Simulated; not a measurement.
**FeSi (CsCl type): energy and pressure against volume**

The task, for FeSi (CsCl type): map energy and pressure against volume.

Program: an electronic-structure code. Level of theory: DFT PBE, scalar-relativistic, plane waves, PAW. These are calculated values, not measurements.

**1. The structure to begin with**

The structure is cubic, space group Pm-3m (No. 221). Conventional cell: a = 2.806 Å, b = 2.806 Å, c = 2.806 Å, α = 90.00°, β = 90.00°, γ = 90.00°. Fe (site symmetry m-3m) is surrounded by 8 Si at 2.43 Å. Si (site symmetry m-3m) has 8 Fe at 2.43 Å as nearest neighbours.

As a file:

```cif
data_structure
_symmetry_space_group_name_H-M 'P 1'
_symmetry_Int_Tables_number 1
_cell_length_a 2.8065
_cell_length_b 2.8065
_cell_length_c 2.8065
_cell_angle_alpha 90.000
_cell_angle_beta 90.000
_cell_angle_gamma 90.000
_cell_volume 22.10
loop_
_atom_site_label
_atom_site_type_symbol
_atom_site_fract_x
_atom_site_fract_y
_atom_site_fract_z
_atom_site_occupancy
Fe1 Fe 0.00000 0.00000 0.00000 1
Si1 Si 0.50000 0.50000 0.50000 1
```

**2. Volume × 1.04**

input.yaml reads:

```yaml
crystal:
  lattice:
    - [2.8064515486, 0.0, 0.0]
    - [0.0, 2.8064515486, 0.0]
    - [0.0, 0.0, 2.8064515486]
  atoms:
    - { symbol: Fe, position: [0.0, 0.0, 0.0] }
    - { symbol: Si, position: [0.5, 0.5, 0.5] }
scf:
  occupations: { method: gaussian, width: 0.05 }
output:
  forces: true
  stress: true
  eigenvalues: true
  write_density: true
  write_potential: true
  elf: true
  volumetric_format: npy
hamiltonian:
  xc: pbe
basis:
  ecutwfc: 500
kpoints:
  mp_grid: { grid: [18, 18, 18] }
```

On the command line:

```bash
dft run input.yaml --threads 3 --pin off --max-ram 8192MiB --backend cpu --events-out ev --progress --plain --runs-dir out
```

What it wrote, cut to the lines that bear on the results:

```text
Warning: RAYON_NUM_THREADS=3 ignored (pool sized by the plan → 3); use --threads N
[...]
Pseudopotentials: kind: paw
Pseudopotential: Fe, paw, valence charge 16, recommended cutoff 420 eV (normal), Fe.paw
Pseudopotential: Si, paw, valence charge 4, recommended cutoff 420 eV (normal), Si.paw
Functional definition: PBE
[...]
Crystal: 2 atoms, lattice volume = 22.104 Å³
Basis set: ecut = 500 eV, 587 PW (Γ), exchange–correlation on 48×48×48 points (8 copies of the dense FFT grid, shifted against one another)
Bands: 14, of which v1, the nominal top of the filled ones, is band 10 counted from 1 (9 counted from 0)
Symmetry: 48 space group operations
Space group: Pm-3m (ITA 221), of the structure as read, at distance tolerance 2.8e-5 Å
k-points: 220 of 5832
[...]
SCF iter   1: F=—  HF=-5117.234398 eV  |F-HF|=—  |Δ(HF+E_count)|=         —  Δρ=1.85e-2  dr2=5.00e-2  ethr=1.77e-3  ⟨swp⟩=4.7  Hψ=15571  notcnv=0
[...]
SCF iter   6: F=-5117.228276 eV  HF=-5117.228276 eV  |F-HF|=9.19e-10  |Δ(HF+E_count)|=   2.75e-9  Δρ=2.10e-6  dr2=8.33e-10  ethr=1.68e-10  ⟨swp⟩=5.5  Hψ=16233  notcnv=0
the search or the solves at the SCF's close seem to have found levels that the self-consistency loop had missed (the run counts 2). By its estimate they hold under 1e-12 electrons; where the run keeps them, the occupations were computed again with them
[...]
SCF converged after 6 iterations
Free energy (F): -5117.228276 eV
[...]
E sigma→0 (E₀):  -5117.228157 eV
Entropy (-TS):   -0.000238 eV (-0.119 meV/atom)
Fermi energy:    17.185985 eV
[...]
--- Forces (eV/Å), atoms counted from 1 ---
  atom   1  Fe    -0.00000000     0.00000000     0.00000000
  atom   2  Si     0.00000000     0.00000000     0.00000000
[...]
--- Stress (GPa, compression-positive) ---
      -10.641177       0.000000       0.000000
        0.000000     -10.641177       0.000000
        0.000000       0.000000     -10.641177
  P = ⅓ Tr σ = -10.6412 GPa (-106.412 kbar)
--- Band table (eV; the first three rows and the last of 220) ---
  k-point 0: bands = ["-69.8410", "-35.9055", "-35.9055", "-35.9055", "3.3899", "13.7196", "13.7196", "16.4634", "16.4634", "16.4634", "20.3286", "20.3286", "20.3286", "25.1545"]
[...]
```

It took 2.4 s on 3 threads of Arm Neoverse V1, shared host; peak memory 0.38 GiB.

Density in a lattice plane of the grid's cell (edges 2.81 and 2.81 Å, at 0.000 of the third edge), which holds Fe.

Values in e/Å³, 12 rows by 12 columns:
```
24.47 17.26  7.04  1.78  0.45  0.31  0.28  0.31  0.45  1.78  7.04 17.26
 9.47  7.04  3.20  0.99  0.40  0.30  0.28  0.30  0.40  0.99  3.20  7.04
 2.26  1.78  0.99  0.51  0.34  0.29  0.28  0.29  0.34  0.51  0.99  1.78
 0.48  0.45  0.40  0.34  0.30  0.29  0.28  0.29  0.30  0.34  0.40  0.45
 0.31  0.31  0.30  0.29  0.29  0.28  0.28  0.28  0.29  0.29  0.30  0.31
 0.28  0.28  0.28  0.28  0.28  0.28  0.28  0.28  0.28  0.28  0.28  0.28
 0.31  0.31  0.30  0.29  0.29  0.28  0.28  0.28  0.29  0.29  0.30  0.31
 0.48  0.45  0.40  0.34  0.30  0.29  0.28  0.29  0.30  0.34  0.40  0.45
 2.26  1.78  0.99  0.51  0.34  0.29  0.28  0.29  0.34  0.51  0.99  1.78
 9.47  7.04  3.20  0.99  0.40  0.30  0.28  0.30  0.40  0.99  3.20  7.04
24.47 17.26  7.04  1.78  0.45  0.31  0.28  0.31  0.45  1.78  7.04 17.26
35.59 24.47  9.47  2.26  0.48  0.31  0.28  0.31  0.48  2.26  9.47 24.47
```
Columns run along the first of these edges and rows up along the second, over one cell in 12 and 12 even steps from the bottom left corner. Atoms in the plane (fractional): Fe at (0.00, 0.00).

ELF in the same plane.

Values, 12 rows by 12 columns:
```
0.80 0.72 0.50 0.24 0.13 0.25 0.36 0.25 0.13 0.24 0.50 0.72
0.55 0.50 0.37 0.21 0.17 0.30 0.37 0.30 0.17 0.21 0.37 0.50
0.25 0.24 0.21 0.19 0.24 0.35 0.39 0.35 0.24 0.19 0.21 0.24
0.12 0.13 0.17 0.24 0.33 0.39 0.40 0.39 0.33 0.24 0.17 0.13
0.24 0.25 0.30 0.35 0.39 0.40 0.41 0.40 0.39 0.35 0.30 0.25
0.35 0.36 0.37 0.39 0.40 0.41 0.41 0.41 0.40 0.39 0.37 0.36
0.24 0.25 0.30 0.35 0.39 0.40 0.41 0.40 0.39 0.35 0.30 0.25
0.12 0.13 0.17 0.24 0.33 0.39 0.40 0.39 0.33 0.24 0.17 0.13
0.25 0.24 0.21 0.19 0.24 0.35 0.39 0.35 0.24 0.19 0.21 0.24
0.55 0.50 0.37 0.21 0.17 0.30 0.37 0.30 0.17 0.21 0.37 0.50
0.80 0.72 0.50 0.24 0.13 0.25 0.36 0.25 0.13 0.24 0.50 0.72
0.89 0.80 0.55 0.25 0.12 0.24 0.35 0.24 0.12 0.25 0.55 0.80
```
Columns run along the first of these edges and rows up along the second, over one cell in 12 and 12 even steps from the bottom left corner. Atoms in the plane (fractional): Fe at (0.00, 0.00).

Both are smooth fields of the valence electrons: close to the nuclei they are not physical.

Maxima of ELF outside the ion cores: 0.64 on the Si–Fe line, 0.9 Å from Si.

**3. Volume × 1.0**

input.yaml reads:

```yaml
crystal:
  lattice:
    - [2.77, 0.0, 0.0]
    - [0.0, 2.77, 0.0]
    - [0.0, 0.0, 2.77]
  atoms:
    - { symbol: Fe, position: [0.0, 0.0, 0.0] }
    - { symbol: Si, position: [0.5, 0.5, 0.5] }
scf:
  occupations: { method: gaussian, width: 0.05 }
output:
  forces: true
  stress: true
  eigenvalues: true
hamiltonian:
  xc: pbe
basis:
  ecutwfc: 500
kpoints:
  mp_grid: { grid: [18, 18, 18] }
```

On the command line:

```bash
dft run input.yaml --threads 3 --pin off --max-ram 8192MiB --backend cpu --events-out ev --progress --plain --runs-dir out
```

What it wrote, cut to the lines that bear on the results:

```text
Warning: RAYON_NUM_THREADS=3 ignored (pool sized by the plan → 3); use --threads N
[...]
[... 4 set-up lines as earlier in the session ...]
[...]
Crystal: 2 atoms, lattice volume = 21.254 Å³
Basis set: ecut = 500 eV, 515 PW (Γ), exchange–correlation on 48×48×48 points (8 copies of the dense FFT grid, shifted against one another)
Bands: 14, of which v1, the nominal top of the filled ones, is band 10 counted from 1 (9 counted from 0)
[... 2 set-up lines as earlier in the session ...]
k-points: 220 of 5832
[...]
SCF iter   1: F=—  HF=-5117.270403 eV  |F-HF|=—  |Δ(HF+E_count)|=         —  Δρ=1.90e-2  dr2=4.93e-2  ethr=1.77e-3  ⟨swp⟩=4.7  Hψ=15663  notcnv=0
[...]
SCF iter   6: F=-5117.264214 eV  HF=-5117.264214 eV  |F-HF|=1.37e-9  |Δ(HF+E_count)|=   1.27e-8  Δρ=2.43e-6  dr2=1.18e-9  ethr=5.00e-10  ⟨swp⟩=5.0  Hψ=13498  notcnv=0
[...]
SCF converged after 6 iterations
Free energy (F): -5117.264214 eV
[...]
E sigma→0 (E₀):  -5117.264049 eV
Entropy (-TS):   -0.000331 eV (-0.166 meV/atom)
Fermi energy:    18.058802 eV
[...]
--- Forces (eV/Å), atoms counted from 1 ---
  atom   1  Fe     0.00000000    -0.00000000    -0.00000000
  atom   2  Si     0.00000000     0.00000000     0.00000000
[...]
--- Stress (GPa, compression-positive) ---
       -2.586955       0.000000       0.000000
        0.000000      -2.586955       0.000000
        0.000000       0.000000      -2.586955
  P = ⅓ Tr σ = -2.5870 GPa (-25.870 kbar)
--- Band table (eV; the first three rows and the last of 220) ---
  k-point 0: bands = ["-69.0820", "-35.1457", "-35.1457", "-35.1457", "3.8631", "14.3082", "14.3082", "17.2277", "17.2277", "17.2277", "21.2654", "21.2654", "21.2654", "26.0849"]
[...]
```

Wall time 1.8 s (3 threads of Arm Neoverse V1, shared host); peak memory 0.37 GiB.

**4. Volume × 0.95**

Changes to input.yaml since step 3:

```diff
@@ -2,5 +2,5 @@
   lattice:
-    - [2.77, 0.0, 0.0]
-    - [0.0, 2.77, 0.0]
-    - [0.0, 0.0, 2.77]
+    - [2.7230417758, 0.0, 0.0]
+    - [0.0, 2.7230417758, 0.0]
+    - [0.0, 0.0, 2.7230417758]
   atoms:
```

On the command line:

```bash
dft run input.yaml --threads 3 --pin off --max-ram 8192MiB --backend cpu --events-out ev --progress --plain --runs-dir out
```

What it wrote, cut to the lines that bear on the results:

```text
[...]
SCF converged after 6 iterations
Free energy (F): -5117.241346 eV
[...]
E sigma→0 (E₀):  -5117.240941 eV
Entropy (-TS):   -0.000810 eV (-0.405 meV/atom)
Fermi energy:    19.220020 eV
[...]
--- Forces (eV/Å), atoms counted from 1 ---
  atom   1  Fe    -0.00000000     0.00000000    -0.00000000
  atom   2  Si     0.00000000     0.00000000     0.00000000
[...]
--- Stress (GPa, compression-positive) ---
       10.123030       0.000000      -0.000000
        0.000000      10.123030       0.000000
        0.000000       0.000000      10.123030
  P = ⅓ Tr σ = 10.1230 GPa (101.230 kbar)
--- Band table (eV; the first three rows and the last of 220) ---
  k-point 0: bands = ["-68.0424", "-34.1051", "-34.1051", "-34.1051", "4.5137", "15.1074", "15.1074", "18.2730", "18.2730", "18.2730", "22.5416", "22.5416", "22.5416", "27.3513"]
[...]
```

Run time: 2.1 s. Hardware: 3 threads of Arm Neoverse V1, shared host; peak memory 0.36 GiB.

**5. Volume × 0.9**

Changes to input.yaml since step 4:

```diff
@@ -2,5 +2,5 @@
   lattice:
-    - [2.7230417758, 0.0, 0.0]
-    - [0.0, 2.7230417758, 0.0]
-    - [0.0, 0.0, 2.7230417758]
+    - [2.6744055954, 0.0, 0.0]
+    - [0.0, 2.6744055954, 0.0]
+    - [0.0, 0.0, 2.6744055954]
   atoms:
@@ -14,2 +14,6 @@
   eigenvalues: true
+  write_density: true
+  write_potential: true
+  elf: true
+  volumetric_format: npy
 hamiltonian:
```

On the command line:

```bash
dft run input.yaml --threads 3 --pin off --max-ram 8192MiB --backend cpu --events-out ev --progress --plain --runs-dir out
```

What it wrote, cut to the lines that bear on the results:

```text
Warning: RAYON_NUM_THREADS=3 ignored (pool sized by the plan → 3); use --threads N
[...]
[... 4 set-up lines as earlier in the session ...]
[...]
Crystal: 2 atoms, lattice volume = 19.129 Å³
Basis set: ecut = 500 eV, 461 PW (Γ), exchange–correlation on 40×40×40 points (8 copies of the dense FFT grid, shifted against one another)
Bands: 14, of which v1, the nominal top of the filled ones, is band 10 counted from 1 (9 counted from 0)
[... 1 set-up line as earlier in the session ...]
Space group: Pm-3m (ITA 221), of the structure as read, at distance tolerance 2.7e-5 Å
k-points: 220 of 5832
[...]
SCF iter   1: F=—  HF=-5117.124355 eV  |F-HF|=—  |Δ(HF+E_count)|=         —  Δρ=1.81e-2  dr2=4.06e-2  ethr=1.77e-3  ⟨swp⟩=5.2  Hψ=15992  notcnv=0
[...]
SCF iter   6: F=-5117.119425 eV  HF=-5117.119425 eV  |F-HF|=2.38e-9  |Δ(HF+E_count)|=   2.85e-8  Δρ=9.87e-6  dr2=8.19e-9  ethr=4.88e-10  ⟨swp⟩=7.8  Hψ=19182  notcnv=0
[...]
SCF converged after 6 iterations
Free energy (F): -5117.119425 eV
[...]
E sigma→0 (E₀):  -5117.118992 eV
Entropy (-TS):   -0.000866 eV (-0.433 meV/atom)
Fermi energy:    20.456091 eV
[...]
--- Forces (eV/Å), atoms counted from 1 ---
  atom   1  Fe    -0.00000000     0.00000000    -0.00000000
  atom   2  Si     0.00000000    -0.00000000     0.00000000
[...]
--- Stress (GPa, compression-positive) ---
       27.315639       0.000000       0.000000
        0.000000      27.315639       0.000000
        0.000000       0.000000      27.315639
  P = ⅓ Tr σ = 27.3156 GPa (273.156 kbar)
--- Band table (eV; the first three rows and the last of 220) ---
  k-point 0: bands = ["-66.9106", "-32.9710", "-32.9710", "-32.9710", "5.2448", "15.9733", "15.9733", "19.4142", "19.4142", "19.4142", "23.9579", "23.9579", "23.9579", "28.7467"]
[...]
```

It took 2 s on 3 threads of Arm Neoverse V1, shared host; peak memory 0.36 GiB.

Density in a lattice plane of the grid's cell (edges 2.67 and 2.67 Å, at 0.000 of the third edge), which holds Fe.

Ten even steps from '0' (0.34 e/Å³) to '9' (35.59 e/Å³):
```
876421000000000000012467
654310000000000000001345
332110000000000000001123
111000000000000000000011
000000000000000000000000
000000000000000000000000
000000000000000000000000
000000000000000000000000
000000000000000000000000
000000000000000000000000
000000000000000000000000
000000000000000000000000
000000000000000000000000
000000000000000000000000
000000000000000000000000
111000000000000000000011
332110000000000000001123
654310000000000000001345
876421000000000000012467
987421000000000000012478
```
Columns run along the first of these edges and rows up along the second, over one cell in 24 and 20 even steps from the bottom left corner. Atoms in the plane (fractional): Fe at (0.00, 0.00).

ELF in the same plane.

Values, 12 rows by 12 columns:
```
0.81 0.73 0.52 0.28 0.16 0.26 0.40 0.26 0.16 0.28 0.52 0.73
0.57 0.52 0.40 0.24 0.20 0.31 0.42 0.31 0.20 0.24 0.40 0.52
0.29 0.28 0.24 0.21 0.26 0.37 0.43 0.37 0.26 0.21 0.24 0.28
0.15 0.16 0.20 0.26 0.35 0.42 0.44 0.42 0.35 0.26 0.20 0.16
0.24 0.26 0.31 0.37 0.42 0.44 0.45 0.44 0.42 0.37 0.31 0.26
0.39 0.40 0.42 0.43 0.44 0.45 0.45 0.45 0.44 0.43 0.42 0.40
0.24 0.26 0.31 0.37 0.42 0.44 0.45 0.44 0.42 0.37 0.31 0.26
0.15 0.16 0.20 0.26 0.35 0.42 0.44 0.42 0.35 0.26 0.20 0.16
0.29 0.28 0.24 0.21 0.26 0.37 0.43 0.37 0.26 0.21 0.24 0.28
0.57 0.52 0.40 0.24 0.20 0.31 0.42 0.31 0.20 0.24 0.40 0.52
0.81 0.73 0.52 0.28 0.16 0.26 0.40 0.26 0.16 0.28 0.52 0.73
0.89 0.81 0.57 0.29 0.15 0.24 0.39 0.24 0.15 0.29 0.57 0.81
```
Columns run along the first of these edges and rows up along the second, over one cell in 12 and 12 even steps from the bottom left corner. Atoms in the plane (fractional): Fe at (0.00, 0.00).

Both are smooth fields of the valence electrons: close to the nuclei they are not physical.

The highest ELF values outside the cores: 0.60 on the Si–Fe line, 0.9 Å from Si; 0.59 in the shell around Si, 1.0 Å from Si.

(Continued in part 2 of 2.)
